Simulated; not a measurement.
**CH₇NSn (built from SMILES [CH3][SnH2][NH2]; bonds differ from it in a structure shown): a barrier at many levels of theory**

How high is the barrier of this step (C2–H4 formed, Sn1–C2 broken, N3–H4 broken), and how far do cheaper methods land from CCSD(T)?

Computed with an electronic-structure code, Gaussian basis. Level: single points in def2-TZVPP on PBE0-D4/def2-TZVP structures.

Levels: SPW92, PBE-D4, BLYP-D4, r2SCAN-D4, B97M-V, PBE0-D4, B3LYP-D4, r2SCAN0-D4, BHLYP-D4, CAM-B3LYP-D4, wB97X-V, wB97M-V, B2PLYP, PBE-QIDH, RPA on PBE, Hartree-Fock, MP2, CCSD, CCSD(T). The reference is CCSD(T) at the basis limit, from triple and quadruple zeta. Zero-point energies come from PBE0-D4 vibrations.

Cores are frozen in the correlated methods. Filled d shells of the heavier atoms are correlated. Core potentials replace the inner electrons past krypton, and spin-orbit coupling is left out. B3LYP uses VWN-RPA correlation. B2PLYP carries no dispersion term here.

42 further runs of the same task are left out: 42 set aside as unsound or not needed. Runs told in other sessions of the task aren't counted.

### Step 1. Start, saddle and end, as given

Charge 0, multiplicity 1. The folders r, ts and p hold the start, the saddle and the end; their coordinates stand in the first inputs.

```
  pair  r (Å)  ts (Å)  p (Å)
 C2–H4  3.601   1.331  1.091
Sn1–C2  2.133   2.434  3.561
 N3–H4  1.012   1.488  3.598
```

### Step 2. SPW92/def2-TZVPP

Contents of r/in.yaml:

```yaml
crystal:
  periodic: [false, false, false]
  atoms:
    - {symbol: Sn, position_ang: [-0.567926, 0.037708, 0.526403]}
    - {symbol: C, position_ang: [1.557500, -0.111666, 0.434911]}
    - {symbol: N, position_ang: [-1.219365, -0.140606, -1.394901]}
    - {symbol: H, position_ang: [-1.010127, 0.668736, -1.966039]}
    - {symbol: H, position_ang: [-1.037119, 1.525630, 1.253035]}
    - {symbol: H, position_ang: [-1.288753, -1.265419, 1.365844]}
    - {symbol: H, position_ang: [1.962006, 0.718012, -0.145746]}
    - {symbol: H, position_ang: [1.832125, -1.049304, -0.048020]}
    - {symbol: H, position_ang: [1.988440, -0.082551, 1.435998]}
    - {symbol: H, position_ang: [-2.216780, -0.300640, -1.461487]}
basis:
  gaussian: {orbitals: def2-TZVPP}
hamiltonian: {xc: lda}
```

Contents of ts/in.yaml:

```yaml
crystal:
  periodic: [false, false, false]
  atoms:
    - {symbol: Sn, position_ang: [-1.068661, -0.048642, 0.641475]}
    - {symbol: C, position_ang: [1.251412, -0.067436, -0.095275]}
    - {symbol: N, position_ang: [-1.226466, -0.144578, -1.312392]}
    - {symbol: H, position_ang: [0.196563, 0.007366, -0.903722]}
    - {symbol: H, position_ang: [-1.170758, 1.335090, 1.665287]}
    - {symbol: H, position_ang: [-1.011277, -1.449550, 1.634292]}
    - {symbol: H, position_ang: [1.835086, 0.676803, -0.643652]}
    - {symbol: H, position_ang: [1.686056, -1.059739, -0.208981]}
    - {symbol: H, position_ang: [1.376918, 0.229930, 0.961934]}
    - {symbol: H, position_ang: [-1.868872, 0.520655, -1.738966]}
basis:
  gaussian: {orbitals: def2-TZVPP}
hamiltonian: {xc: lda}
```

Contents of p/in.yaml:

```yaml
crystal:
  periodic: [false, false, false]
  atoms:
    - {symbol: Sn, position_ang: [-1.644979, -0.190449, 0.572751]}
    - {symbol: C, position_ang: [1.829084, 0.036599, -0.175004]}
    - {symbol: N, position_ang: [-2.385458, -0.184482, -1.173261]}
    - {symbol: H, position_ang: [1.207298, -0.015014, -1.069387]}
    - {symbol: H, position_ang: [-1.330530, 1.096888, 1.661134]}
    - {symbol: H, position_ang: [-1.211907, -1.689766, 1.249084]}
    - {symbol: H, position_ang: [2.873732, 0.132583, -0.470507]}
    - {symbol: H, position_ang: [1.709698, -0.874413, 0.412679]}
    - {symbol: H, position_ang: [1.550691, 0.905027, 0.423794]}
    - {symbol: H, position_ang: [-2.597631, 0.782926, -1.431281]}
basis:
  gaussian: {orbitals: def2-TZVPP}
hamiltonian: {xc: lda}
```

The same command starts each run, in its folder.

The run is started by

```bash
dft run in.yaml --threads 4 --pin off --events-out ev --progress --plain --max-ram 9574MiB
```

Further steps of the session: PBE-D4/def2-TZVPP; BLYP-D4/def2-TZVPP; r2SCAN-D4/def2-TZVPP; B97M-V/def2-TZVPP; PBE0-D4/def2-TZVPP; B3LYP-D4/def2-TZVPP; r2SCAN0-D4/def2-TZVPP; BHLYP-D4/def2-TZVPP; CAM-B3LYP-D4/def2-TZVPP; wB97X-V/def2-TZVPP; wB97M-V/def2-TZVPP; B2PLYP/def2-TZVPP; PBE-QIDH/def2-TZVPP; RPA on PBE/def2-TZVPP; CCSD(T)/def2-TZVPP; MP2/def2-QZVPP; SPW92/def2-SVP; PBE-D4/def2-SVP; PBE0-D4/def2-SVP; wB97M-V/def2-SVP; CCSD(T)/def2-SVP; Vibrations of the start structure; Vibrations of the end structure.

Before running it: what results should come out? Wanted: barrier, CCSD(T)/CBS; reverse barrier, CCSD(T)/CBS; step energy, CCSD(T)/CBS; barrier with zero-point energy; step energy with zero-point energy; imaginary mode at the saddle; largest T1 diagnostic.

**Answer**, as computed:

| quantity | value |
| --- | --- |
| barrier, CCSD(T)/CBS | 349.3 kJ/mol |
| reverse barrier, CCSD(T)/CBS | 152.3 kJ/mol |
| step energy, CCSD(T)/CBS | +197.1 kJ/mol |
| barrier with zero-point energy | 330.6 kJ/mol |
| step energy with zero-point energy | +188.1 kJ/mol |
| imaginary mode at the saddle | 1668i cm⁻¹ |
| largest T1 diagnostic | 0.022 |

In words: Among the functionals B2PLYP lands nearest to CCSD(T)/CBS (+0.4 kJ/mol) and SPW92 farthest (-44.7 kJ/mol). By rung, the mean size of the error is: LDA 44.7, GGA 31.6, meta-GGA 11.3, hybrid 10.7, range-separated hybrid 11.6, double hybrid 5.1 kJ/mol. The double hybrids carry no dispersion term here, unlike the levels marked D4 or V. PBE-D4 gives a barrier 35.2 kJ/mol too low, outside chemical accuracy (1 kcal/mol, 4.2 kJ/mol). Every functional without exact exchange puts the forward barrier too low. The barrier rises with the share of exact exchange, from BLYP-D4 through B3LYP-D4 to BHLYP-D4 (-28.0, -4.0, +28.5 kJ/mol). Hartree-Fock, with no correlation, is off by +75.0 kJ/mol. Zero-point motion lowers the barrier by 18.8 kJ/mol. The restricted Hartree–Fock reference is unstable towards an unrestricted one at one or more of these structures.

Cost: 113 of the runs behind this (inputs of 5 to 10 atoms) needed 0.2 to 88 s of wall time each (median 2.1 s), on 4 threads of Arm Neoverse V1. For example: PBE-D4/def2-SVP (3 runs, 10 atoms), 0.55 to 0.65 s each; BHLYP-D4/def2-TZVPP (5 runs, 5 to 10 atoms), 0.25 to 1.8 s each; PBE0-D4/def2-TZVP relaxation (2 runs, 5 atoms), 0.75 to 3.5 s each; CCSD(T)/def2-QZVPP (5 atoms), 3.2 s; wB97M-V/def2-TZVPP (5 runs, 5 to 10 atoms), 0.75 to 7 s each; PBE0-D4/def2-TZVP vibrational analysis (5 runs, 5 to 10 atoms), 2.3 to 88 s each. The times give a sense of scale, and aren't a controlled comparison. The hosts were shared, so the times are rough. The program was a development build.
